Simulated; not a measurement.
# ZnAs2C (II-IV-V2 ordering on zincblende lattice): Wannier functions and tight-binding models, part 2 of 4

Where do the localised orbitals of ZnAs2C (II-IV-V2 ordering on zincblende lattice) sit, how far are they spread, and how do the settings change that? Plan: PBE, anion s p, 6×6×4; PBE, anion s p, 4×4×2; PBE, anion p, 6×6×4; PBE, metal d and anion p, 6×6×4; PBE, metal d and anion p, disentangled, 6×6×4; PBE, metal d, 6×6×4; r2SCAN, anion s p, 6×6×4; r2SCAN, metal d and anion p, disentangled, 6×6×4; r2SCAN, metal d, 6×6×4 (level, trial orbitals, Wannier mesh).

Plane waves, PAW. Earlier steps stand in the parts before.

## (4) PBE, anion p, 6×6×4

Contents of input.yaml:

```yaml
crystal:
  lattice:
    - [3.5114676356, 0.0, 0.0]
    - [0.0, 3.5114676356, 0.0]
    - [0.0, 0.0, 5.5342151136]
  atoms:
    - { symbol: Zn, position: [0.0, 0.0, 0.0] }
    - { symbol: As, position: [0.0, 0.5, 0.2956720436] }
    - { symbol: C, position: [0.5, 0.5, 0.5] }
    - { symbol: As, position: [0.5, 0.0, 0.7043279564] }
kpoints:
  mp_grid: { grid: [6, 6, 4] }
  band_path:
    path:
      - [[0.0, 0.0, 0.0], [0.0, 0.5, 0.0], [0.5, 0.5, -1.488343402642e-34], [0.0, 0.0, 0.0], [2.401235035027e-51, 0.0, 0.5], [2.401235035027e-51, 0.5, 0.5], [0.5, 0.5, 0.5], [2.401235035027e-51, 0.0, 0.5]]
      - [[0.0, 0.5, 0.0], [2.401235035027e-51, 0.5, 0.5]]
      - [[0.5, 0.5, -1.488343402642e-34], [0.5, 0.5, 0.5]]
    npoints: 10
hamiltonian:
  xc: pbe
scf:
  occupations: { method: fermi_dirac, width: 0.02 }
  n_extra_bands: 6
output:
  forces: false
  stress: false
  eigenvalues: true
  wannier:
    kmesh: [6, 6, 4]
    projections: [{ species: C, l: p, shell: 2 }, { species: As, l: p, shell: 4 }]
    minimise: true
    write_hr: true
    conv_tol: 1.0e-08
    max_iter: 3000
  write_density: true
  write_potential: true
  elf: true
  volumetric_format: npy
```

Started as:

```
$ dft run input.yaml --threads 4 --pin off --max-ram 3686MiB --backend cpu --events-out ev --progress --plain --runs-dir out
```

Output:

```text
Warning: RAYON_NUM_THREADS=4 ignored (pool sized by the plan → 4); use --threads N
scf.n_extra_bands = 6 over 23 filled bands (N_el = 46.0): the run solves 29 bands
Engine: dft, aarch64-unknown-linux-gnu
Pseudopotentials: kind: paw
Pseudopotential: Zn, paw, valence charge 12, recommended cutoff 420 eV (normal), Zn.paw
Pseudopotential: As, paw, valence charge 15, recommended cutoff 420 eV (normal), As.paw
Pseudopotential: C, paw, valence charge 4, recommended cutoff 420 eV (normal), C.paw
Functional definition: PBE
  parameter kappa = 0.804
  parameter beta = 0.06672455060314922
  exchange = pbe_x(kappa = kappa, mu = beta*pi^2/3)
  correlation = pbe_c(beta = beta)
Crystal: 4 atoms, lattice volume = 68.239 Å³
Basis set: ecut = 420 eV, 1311 PW (Γ)
Bands: 29, of which v1, the nominal top of the filled ones, is band 23 counted from 1 (22 counted from 0)
Symmetry: 8 space group operations
Space group: P-4m2 (ITA 115), of the structure as read, at distance tolerance 4.1e-5 Å
k-points: 30 of 144 (time reversal used)
Non-local potential: Zn, projectors of the file, l = 0: 2, l = 1: 2, l = 2: 3, l = 3: 1
Non-local potential: As, projectors of the file, l = 0: 2, l = 1: 2, l = 2: 3, l = 3: 1
Non-local potential: C, projectors of the file, l = 0: 2, l = 1: 2, l = 2: 1
PAW form: soft (Blöchl's): semilocal exchange-correlation on the pseudo side does not see the compensation charge
PAW one-centre angular grid: Zn, 590 points (default); XC on 64 Gauss nodes
PAW one-centre angular grid: As, 590 points (default); XC on 64 Gauss nodes
PAW one-centre angular grid: C, 110 points (default); XC on 64 Gauss nodes
Initial density: superposition of atomic densities (neutral atoms: chi_scale 0, normalization atom), corrected by the library's trained network
Initial wavefunctions: pseudopotential atomic-orbital guess
Functional: x = pbe(κ = 0.804, μ = 0.2195149727645171), c = pbe(β = 0.06672455060314922)
SCF iter   1: F=—  HF=-13279.671784 eV  |F-HF|=—  |Δ(HF+E_count)|=         —  Δρ=5.58e-3  dr2=2.08e-2  ethr=1.77e-3  ⟨swp⟩=6.0  Hψ=3805  notcnv=0
preconditioner: auto → LDOS  [insulator: Δε(μ)=0.049 eV  Ē_g=10.709 eV  σ=0.020 eV  W_gap=0.53  n_scr=20 (ndim 8)  ℏωp=22.9 eV  f_vac=0.017  D(μ)=0.89/eV (n_scr^D=2)  ε∞_Penn≈5.6  β→1.0]
SCF iter   2: F=—  HF=-13279.666840 eV  |F-HF|=—  |Δ(HF+E_count)|=   4.94e-3  Δρ=1.85e-3  dr2=3.02e-3  ethr=4.52e-5  ⟨swp⟩=2.5  Hψ=1655  notcnv=0  defer=35
SCF iter   3: F=—  HF=-13279.666015 eV  |F-HF|=—  |Δ(HF+E_count)|=   8.24e-4  Δρ=5.16e-4  dr2=4.37e-4  ethr=6.56e-6  ⟨swp⟩=2.1  Hψ=1472  notcnv=0  defer=35
SCF iter   4: F=—  HF=-13279.665936 eV  |F-HF|=—  |Δ(HF+E_count)|=   7.93e-5  Δρ=1.91e-4  dr2=1.57e-5  ethr=9.50e-7  ⟨swp⟩=2.0  Hψ=1176  notcnv=0  defer=35
SCF iter   5: F=—  HF=-13279.665940 eV  |F-HF|=—  |Δ(HF+E_count)|=   3.85e-6  Δρ=1.65e-4  dr2=1.11e-5  ethr=3.41e-8  ⟨swp⟩=2.0  Hψ=1194  notcnv=0  defer=35
SCF iter   6: F=—  HF=-13279.665935 eV  |F-HF|=—  |Δ(HF+E_count)|=   4.82e-6  Δρ=2.81e-5  dr2=3.10e-7  ethr=2.41e-8  ⟨swp⟩=2.0  Hψ=1096  notcnv=0  defer=35
SCF iter   7: F=-13279.665935 eV  HF=-13279.665935 eV  |F-HF|=1.26e-9  |Δ(HF+E_count)|=   1.44e-7  Δρ=6.63e-6  dr2=2.06e-8  ethr=2.17e-10  ⟨swp⟩=6.6  Hψ=2708  notcnv=0
SCF 1 converged in 7 iterations: F = -13279.665935 eV  dr2 = 2.06e-8
NSCF: frozen V_eff on 93 k-points
NSCF: frozen V_eff on 33 k-points
the Wannier pass solved 33 of the 144 points of its mesh, and has the states at the others by symmetry: states obtained by the crystal's operations at points that were solved too leave a residual of 2.37e-13 eV (read by the count's bands and the next), within 6.67e-6 eV
NSCF: frozen V_eff on 33 k-points
the Wannier pass solved 33 of the 144 points of its mesh, and has the states at the others by symmetry: states obtained by the crystal's operations at points that were solved too leave a residual of 2.20e-13 eV (read by the count's bands and the next), within 6.67e-6 eV
SCF converged after 7 iterations
Free energy (F): -13279.665935 eV
Harris-Foulkes:  -13279.665935 eV  (|F-HF|=1.26e-9)
Internal energy: -13279.663957 eV  (E = F + TS)
E sigma→0 (E₀):  -13279.664946 eV
Entropy (-TS):   -0.001978 eV (-0.494 meV/atom)
Fermi energy:    10.423355 eV
--- Per-component energies (eV) ---
  E_band       = -439.945462
  E_kinetic    = 421.562202
  E_local      = -5277.332041  (includes V_loc(G=0)·N_el)
  E_nonlocal   = -702.678618
  E_hartree    = 2660.659135
  E_xc         = -343.474816
  E_vxc        = -269.776123  (∫ρ·V_xc dr)
  E_paw        = -5593.518624  (= ΣΔE_a)
  E_vpaw       = 66.965653  (= ΣTr[D̂ρ^β])
  E_aug_tail   = -0.000393  (compensation charges beyond the density's cutoff)
  E_ewald      = -4444.880804
  E_smearing   = -0.001978  (= −TS)
  E_closure    = -0.000000  (closes the sum)
  Σ components = -13279.665935   (vs F -13279.665935, Δ=0.00e0)
--- Band table (eV; the first three rows and the last of 30) ---
  k-point 0: bands = ["-26.1294", "-26.1282", "-26.1148", "-26.1148", "-26.0798", "-26.0758", "-26.0308", "-26.0308", "-26.0218", "-26.0217", "-5.4331", "-1.4592", "1.3061", "2.4402", "2.4402", "2.4435", "2.5299", "2.6594", "5.4991", "5.4991", "8.8997", "9.1436", "10.4230", "11.0386", "11.0386", "13.4617", "13.4617", "13.6898", "14.8107"]
  k-point 1: bands = ["-26.1293", "-26.1283", "-26.1148", "-26.1148", "-26.0797", "-26.0759", "-26.0308", "-26.0308", "-26.0219", "-26.0216", "-5.3396", "-1.9680", "1.7459", "2.4235", "2.4235", "2.4858", "2.6595", "3.0075", "5.6037", "5.6037", "7.2568", "9.9132", "10.4367", "10.4409", "10.4409", "14.1816", "14.3546", "14.3546", "15.3627"]
  k-point 2: bands = ["-26.1292", "-26.1285", "-26.1148", "-26.1148", "-26.0797", "-26.0760", "-26.0308", "-26.0308", "-26.0219", "-26.0215", "-5.2323", "-2.3776", "1.9065", "2.4073", "2.4073", "2.4922", "2.6595", "4.1672", "5.7162", "5.7162", "5.7573", "9.9985", "9.9985", "10.1830", "10.3500", "14.9405", "15.2148", "15.2148", "15.8365"]
  k-point 29: bands = ["-26.1240", "-26.1193", "-26.1193", "-26.1099", "-26.0813", "-26.0813", "-26.0362", "-26.0286", "-26.0161", "-26.0161", "-1.7610", "-1.2722", "-1.2722", "2.3151", "2.4922", "2.6365", "2.6365", "2.6487", "4.7406", "5.4778", "5.5503", "5.7004", "5.7004", "13.3643", "13.8432", "14.0900", "14.0900", "15.4037", "15.4037"]
Wannier search: line search 1 of at most 3000: gauge-dependent spread (as the search counts it) 2.3532321 Å², largest recent change 7.3e-1 Å² and fall left 1.9e-3 Å² against conv_tol 1.0e-8 Å², 0 stops escaped
```

Wall time 7.1 s (4 threads of Arm Neoverse V1, shared host); peak memory 0.44 GiB.

wannier.win, as written (k points left out):

```
! dft wannier90 interface
! projections by site (counted from 0) and shell: 2 2P, 1 4P, 3 4P
! states of the run's bands (counted from 1): combinations of 14-30
! their least projectability: 0.2330
num_bands = 9
num_wann  = 9
num_iter  = 2000
conv_tol = 1e-8
conv_window = 5
guiding_centres = true
write_hr = true

begin unit_cell_cart
Ang
  3.5114676356  0.0  0.0
  0.0  3.5114676356  0.0
  0.0  0.0  5.5342151136
end unit_cell_cart

begin atoms_frac
Zn  0.0  0.0  0.0
As  0.0  0.5  0.2956720436
C  0.5  0.5  0.5
As  0.5  0.0  0.7043279564
end atoms_frac

mp_grid = 6 6 4
```

wannier.win names the bands that the functions span: combinations of 14-30 (counted from 1; 23 are filled by count, though the bands overlap). Combinations are drawn from entangled bands, so such a model needn't follow any one band.

The head of wannier.spreads.toml:

```toml
omega_i_ang2 = 27.44378284140032
omega_d_ang2 = 0.17617305855376958
omega_od_ang2 = 2.0380575755870716
omega_total_ang2 = 29.65801347554116
least_projectability = 0.2329855367419429
b_vectors_match_mmn = true
n_iter = 43
converged = true
rejected_fitted_steps = 2
```

The functions (centres in Å, on-site energies from the highest level of the last filled band):

```csv
n,x,y,z,spread (Å²),on-site (eV),nearest atoms,distance (Å)
1,1.756,1.650,2.836,2.824,-1.286,C3,0.13
2,1.756,1.756,2.629,2.974,-1.284,C3,0.14
3,1.756,1.861,2.836,2.824,-1.286,C3,0.13
4,0.261,1.756,1.298,3.730,-0.240,As2,0.43
5,-0.261,1.756,1.298,3.730,-0.240,As2,0.43
6,0.000,1.756,1.389,3.062,-2.598,As2,0.25
7,1.756,0.261,4.236,3.727,-0.250,As4,0.43
8,1.756,0.000,4.145,3.061,-2.603,As4,0.25
9,1.756,-0.261,4.236,3.727,-0.250,As4,0.43
```

The largest hoppings ⟨m, 0|H|n, R⟩, one of each Hermitian pair (signs follow the phases of the functions):

```csv
m,n,R,distance (Å),t (eV)
3,7,0 1 0,2.37,2.912
1,9,0 0 0,2.37,-2.912
2,4,1 0 0,2.42,-2.565
2,5,0 0 0,2.42,2.564
6,6,0 1 0,3.51,1.201
8,8,1 0 0,3.51,1.200
1,5,0 0 0,2.54,1.097
1,4,1 0 0,2.54,1.097
```

Interpolated bands at the corners of the path, eV from the highest level of the last filled band (the lowest 1 left out):

```csv
point,e2,e3,e4,e5,e6,e7,e8,e9
Γ,-5.11,-1.69,-1.47,-0.18,0.43,0.43,2.85,2.85
X,-5.36,-4.98,-4.37,-0.40,-0.15,2.91,3.84,4.07
M,-5.81,-4.27,-4.27,-3.10,0.56,5.69,5.69,6.32
Γ,-5.11,-1.69,-1.47,-0.18,0.43,0.43,2.85,2.85
Z,-4.90,-4.85,-0.61,-0.61,-0.51,-0.43,4.60,4.60
R,-4.37,-3.06,-2.42,-1.52,-0.01,2.24,3.14,3.82
A,-5.10,-5.06,-4.90,-4.90,2.75,3.23,3.68,3.68
Z,-4.90,-4.85,-0.61,-0.61,-0.51,-0.43,4.60,4.60
X,-5.36,-4.98,-4.37,-0.40,-0.15,2.91,3.84,4.07
R,-4.37,-3.06,-2.42,-1.52,-0.01,2.24,3.14,3.82
M,-5.81,-4.27,-4.27,-3.10,0.56,5.69,5.69,6.32
A,-5.10,-5.06,-4.90,-4.90,2.75,3.23,3.68,3.68
```

Along the path each interpolated band stays within 0.33, 0.31, 0.29, 0.32, 0.95, 0.99, 1.29, 0.89, 0.28 eV of the nearest computed level, from the lowest band up.

Misses of an eV or more mean that the model does not follow those bands.

The least projectability is 0.23: some state is hardly reached by the trial orbitals.

## (5) PBE, metal d and anion p, 6×6×4

Edit input.yaml of step 4 so:

```diff
@@ -29,3 +29,6 @@
     kmesh: [6, 6, 4]
-    projections: [{ species: C, l: p, shell: 2 }, { species: As, l: p, shell: 4 }]
+    projections:
+      - { species: Zn, l: d, shell: 3 }
+      - { species: C, l: p, shell: 2 }
+      - { species: As, l: p, shell: 4 }
     minimise: true
@@ -34,5 +37 @@
     max_iter: 3000
-  write_density: true
-  write_potential: true
-  elf: true
-  volumetric_format: npy
```

Started as:

```
$ dft run input.yaml --threads 4 --pin off --max-ram 3686MiB --backend cpu --events-out ev --progress --plain --runs-dir out
```

Output:

```text
Warning: RAYON_NUM_THREADS=4 ignored (pool sized by the plan → 4); use --threads N
scf.n_extra_bands = 6 over 23 filled bands (N_el = 46.0): the run solves 29 bands
Engine: dft, aarch64-unknown-linux-gnu
Pseudopotentials: kind: paw
Pseudopotential: Zn, paw, valence charge 12, recommended cutoff 420 eV (normal), Zn.paw
Pseudopotential: As, paw, valence charge 15, recommended cutoff 420 eV (normal), As.paw
Pseudopotential: C, paw, valence charge 4, recommended cutoff 420 eV (normal), C.paw
Functional definition: PBE
  parameter kappa = 0.804
  parameter beta = 0.06672455060314922
  exchange = pbe_x(kappa = kappa, mu = beta*pi^2/3)
  correlation = pbe_c(beta = beta)
Crystal: 4 atoms, lattice volume = 68.239 Å³
Basis set: ecut = 420 eV, 1311 PW (Γ)
Bands: 29, of which v1, the nominal top of the filled ones, is band 23 counted from 1 (22 counted from 0)
Symmetry: 8 space group operations
Space group: P-4m2 (ITA 115), of the structure as read, at distance tolerance 4.1e-5 Å
k-points: 30 of 144 (time reversal used)
Non-local potential: Zn, projectors of the file, l = 0: 2, l = 1: 2, l = 2: 3, l = 3: 1
Non-local potential: As, projectors of the file, l = 0: 2, l = 1: 2, l = 2: 3, l = 3: 1
Non-local potential: C, projectors of the file, l = 0: 2, l = 1: 2, l = 2: 1
PAW form: soft (Blöchl's): semilocal exchange-correlation on the pseudo side does not see the compensation charge
PAW one-centre angular grid: Zn, 590 points (default); XC on 64 Gauss nodes
PAW one-centre angular grid: As, 590 points (default); XC on 64 Gauss nodes
PAW one-centre angular grid: C, 110 points (default); XC on 64 Gauss nodes
Initial density: superposition of atomic densities (neutral atoms: chi_scale 0, normalization atom), corrected by the library's trained network
Initial wavefunctions: pseudopotential atomic-orbital guess
Functional: x = pbe(κ = 0.804, μ = 0.2195149727645171), c = pbe(β = 0.06672455060314922)
SCF iter   1: F=—  HF=-13279.671784 eV  |F-HF|=—  |Δ(HF+E_count)|=         —  Δρ=5.58e-3  dr2=2.08e-2  ethr=1.77e-3  ⟨swp⟩=6.0  Hψ=3805  notcnv=0
preconditioner: auto → LDOS  [insulator: Δε(μ)=0.049 eV  Ē_g=10.709 eV  σ=0.020 eV  W_gap=0.53  n_scr=20 (ndim 8)  ℏωp=22.9 eV  f_vac=0.017  D(μ)=0.89/eV (n_scr^D=2)  ε∞_Penn≈5.6  β→1.0]
SCF iter   2: F=—  HF=-13279.666840 eV  |F-HF|=—  |Δ(HF+E_count)|=   4.94e-3  Δρ=1.85e-3  dr2=3.02e-3  ethr=4.52e-5  ⟨swp⟩=2.5  Hψ=1655  notcnv=0  defer=35
SCF iter   3: F=—  HF=-13279.666015 eV  |F-HF|=—  |Δ(HF+E_count)|=   8.24e-4  Δρ=5.16e-4  dr2=4.37e-4  ethr=6.56e-6  ⟨swp⟩=2.1  Hψ=1472  notcnv=0  defer=35
SCF iter   4: F=—  HF=-13279.665936 eV  |F-HF|=—  |Δ(HF+E_count)|=   7.93e-5  Δρ=1.91e-4  dr2=1.57e-5  ethr=9.50e-7  ⟨swp⟩=2.0  Hψ=1176  notcnv=0  defer=35
SCF iter   5: F=—  HF=-13279.665940 eV  |F-HF|=—  |Δ(HF+E_count)|=   3.85e-6  Δρ=1.65e-4  dr2=1.11e-5  ethr=3.41e-8  ⟨swp⟩=2.0  Hψ=1194  notcnv=0  defer=35
SCF iter   6: F=—  HF=-13279.665935 eV  |F-HF|=—  |Δ(HF+E_count)|=   4.82e-6  Δρ=2.81e-5  dr2=3.10e-7  ethr=2.41e-8  ⟨swp⟩=2.0  Hψ=1096  notcnv=0  defer=35
SCF iter   7: F=-13279.665935 eV  HF=-13279.665935 eV  |F-HF|=1.26e-9  |Δ(HF+E_count)|=   1.44e-7  Δρ=6.63e-6  dr2=2.06e-8  ethr=2.17e-10  ⟨swp⟩=6.6  Hψ=2708  notcnv=0
SCF 1 converged in 7 iterations: F = -13279.665935 eV  dr2 = 2.06e-8
NSCF: frozen V_eff on 93 k-points
NSCF: frozen V_eff on 33 k-points
the Wannier pass solved 33 of the 144 points of its mesh, and has the states at the others by symmetry: states obtained by the crystal's operations at points that were solved too leave a residual of 2.37e-13 eV (read by the count's bands and the next), within 6.67e-6 eV
NSCF: frozen V_eff on 33 k-points
the Wannier pass solved 33 of the 144 points of its mesh, and has the states at the others by symmetry: states obtained by the crystal's operations at points that were solved too leave a residual of 3.98e-13 eV (read by the count's bands and the next), within 6.67e-6 eV
SCF converged after 7 iterations
Free energy (F): -13279.665935 eV
Harris-Foulkes:  -13279.665935 eV  (|F-HF|=1.26e-9)
Internal energy: -13279.663957 eV  (E = F + TS)
E sigma→0 (E₀):  -13279.664946 eV
Entropy (-TS):   -0.001978 eV (-0.494 meV/atom)
Fermi energy:    10.423355 eV
--- Per-component energies (eV) ---
  E_band       = -439.945462
  E_kinetic    = 421.562202
  E_local      = -5277.332041  (includes V_loc(G=0)·N_el)
  E_nonlocal   = -702.678618
  E_hartree    = 2660.659135
  E_xc         = -343.474816
  E_vxc        = -269.776123  (∫ρ·V_xc dr)
  E_paw        = -5593.518624  (= ΣΔE_a)
  E_vpaw       = 66.965653  (= ΣTr[D̂ρ^β])
  E_aug_tail   = -0.000393  (compensation charges beyond the density's cutoff)
  E_ewald      = -4444.880804
  E_smearing   = -0.001978  (= −TS)
  E_closure    = -0.000000  (closes the sum)
  Σ components = -13279.665935   (vs F -13279.665935, Δ=0.00e0)
--- Band table (eV; the first three rows and the last of 30) ---
  k-point 0: bands = ["-26.1294", "-26.1282", "-26.1148", "-26.1148", "-26.0798", "-26.0758", "-26.0308", "-26.0308", "-26.0218", "-26.0217", "-5.4331", "-1.4592", "1.3061", "2.4402", "2.4402", "2.4435", "2.5299", "2.6594", "5.4991", "5.4991", "8.8997", "9.1436", "10.4230", "11.0386", "11.0386", "13.4617", "13.4617", "13.6898", "14.8107"]
  k-point 1: bands = ["-26.1293", "-26.1283", "-26.1148", "-26.1148", "-26.0797", "-26.0759", "-26.0308", "-26.0308", "-26.0219", "-26.0216", "-5.3396", "-1.9680", "1.7459", "2.4235", "2.4235", "2.4858", "2.6595", "3.0075", "5.6037", "5.6037", "7.2568", "9.9132", "10.4367", "10.4409", "10.4409", "14.1816", "14.3546", "14.3546", "15.3627"]
  k-point 2: bands = ["-26.1292", "-26.1285", "-26.1148", "-26.1148", "-26.0797", "-26.0760", "-26.0308", "-26.0308", "-26.0219", "-26.0215", "-5.2323", "-2.3776", "1.9065", "2.4073", "2.4073", "2.4922", "2.6595", "4.1672", "5.7162", "5.7162", "5.7573", "9.9985", "9.9985", "10.1830", "10.3500", "14.9405", "15.2148", "15.2148", "15.8365"]
  k-point 29: bands = ["-26.1240", "-26.1193", "-26.1193", "-26.1099", "-26.0813", "-26.0813", "-26.0362", "-26.0286", "-26.0161", "-26.0161", "-1.7610", "-1.2722", "-1.2722", "2.3151", "2.4922", "2.6365", "2.6365", "2.6487", "4.7406", "5.4778", "5.5503", "5.7004", "5.7004", "13.3643", "13.8432", "14.0900", "14.0900", "15.4037", "15.4037"]
Wannier search: line search 1 of at most 3000: gauge-dependent spread (as the search counts it) 3.9419061 Å², largest recent change 8.2e-1 Å² and fall left 2.7e-3 Å² against conv_tol 1.0e-8 Å², 0 stops escaped
```

Wall time 7.8 s (4 threads of Arm Neoverse V1, shared host); peak memory 0.44 GiB.

wannier.win names the bands that the functions span: combinations of 11-30 (counted from 1; 23 are filled by count, though the bands overlap). Combinations are drawn from entangled bands, so such a model needn't follow any one band.

The head of wannier.spreads.toml:

```toml
omega_i_ang2 = 24.184608610302178
omega_d_ang2 = 0.12340642776491884
omega_od_ang2 = 3.551719137535419
omega_total_ang2 = 27.859734175602515
least_projectability = 0.6344132748890474
b_vectors_match_mmn = true
n_iter = 54
converged = true
rejected_fitted_steps = 3
```

The functions (centres in Å, on-site energies from the highest level of the last filled band):

```csv
n,x,y,z,spread (Å²),on-site (eV),nearest atoms,distance (Å)
1,0.000,0.015,-0.001,0.364,-7.921,Zn1,0.02
2,0.015,0.000,0.001,0.364,-7.921,Zn1,0.02
3,0.000,-0.015,-0.001,0.364,-7.921,Zn1,0.02
4,-0.015,0.000,0.001,0.364,-7.921,Zn1,0.02
5,0.000,0.000,0.000,0.340,-7.992,Zn1,0.00
6,1.756,1.756,2.767,2.365,-3.730,C3,0.00
7,1.756,1.756,2.671,2.169,-5.086,C3,0.10
8,1.756,1.756,2.863,2.169,-5.086,C3,0.10
9,0.000,2.105,1.276,2.777,-3.806,As2,0.50
10,0.000,1.756,1.538,4.127,-3.477,As2,0.10
11,0.000,1.407,1.276,2.777,-3.806,As2,0.50
12,1.407,0.000,4.258,2.777,-3.806,As4,0.50
13,2.105,0.000,4.258,2.777,-3.806,As4,0.50
14,1.756,0.000,3.997,4.127,-3.477,As4,0.10
```

The largest hoppings ⟨m, 0|H|n, R⟩, one of each Hermitian pair (signs follow the phases of the functions):

```csv
m,n,R,distance (Å),t (eV)
14,14,0 1 0,3.51,1.923
10,10,1 0 0,3.51,1.923
14,10,1 -1 0,3.49,-1.795
10,14,0 1 0,3.49,1.795
14,10,1 0 0,3.49,1.795
10,14,0 0 0,3.49,-1.795
6,14,0 1 0,2.14,1.395
6,10,1 0 0,2.14,-1.395
```

Interpolated bands at the corners of the path, eV from the highest level of the last filled band (the lowest 6 left out):

```csv
point,e7,e8,e9,e10,e11,e12,e13,e14
Γ,-5.11,-5.11,-4.32,-1.33,0.43,0.43,2.85,2.85
X,-7.75,-5.87,-5.45,-4.52,-4.37,-3.45,-0.15,4.07
M,-6.22,-6.22,-5.99,-5.81,-3.10,-2.56,-2.56,6.32
Γ,-5.11,-5.11,-4.32,-1.33,0.43,0.43,2.85,2.85
Z,-7.72,-4.90,-4.90,-4.69,-0.61,-0.61,4.60,4.60
R,-8.04,-6.99,-4.37,-4.03,-2.36,-0.89,-0.01,3.82
A,-7.42,-7.42,-5.87,-5.10,-5.06,-4.43,-4.43,3.23
Z,-7.72,-4.90,-4.90,-4.69,-0.61,-0.61,4.60,4.60
X,-7.75,-5.87,-5.45,-4.52,-4.37,-3.45,-0.15,4.07
R,-8.04,-6.99,-4.37,-4.03,-2.36,-0.89,-0.01,3.82
M,-6.22,-6.22,-5.99,-5.81,-3.10,-2.56,-2.56,6.32
A,-7.42,-7.42,-5.87,-5.10,-5.06,-4.43,-4.43,3.23
```

Along the path each interpolated band stays within 1.42, 0.91, 0.09, 0.09, 0.06, 0.28, 1.13, 1.04, 1.73, 1.20, 0.77, 2.00 and so on, 2.08 at most for the rest, eV of the nearest computed level, from the lowest band up.

Misses of an eV or more mean that the model does not follow those bands.

(Part 2 of 4 ends here.)
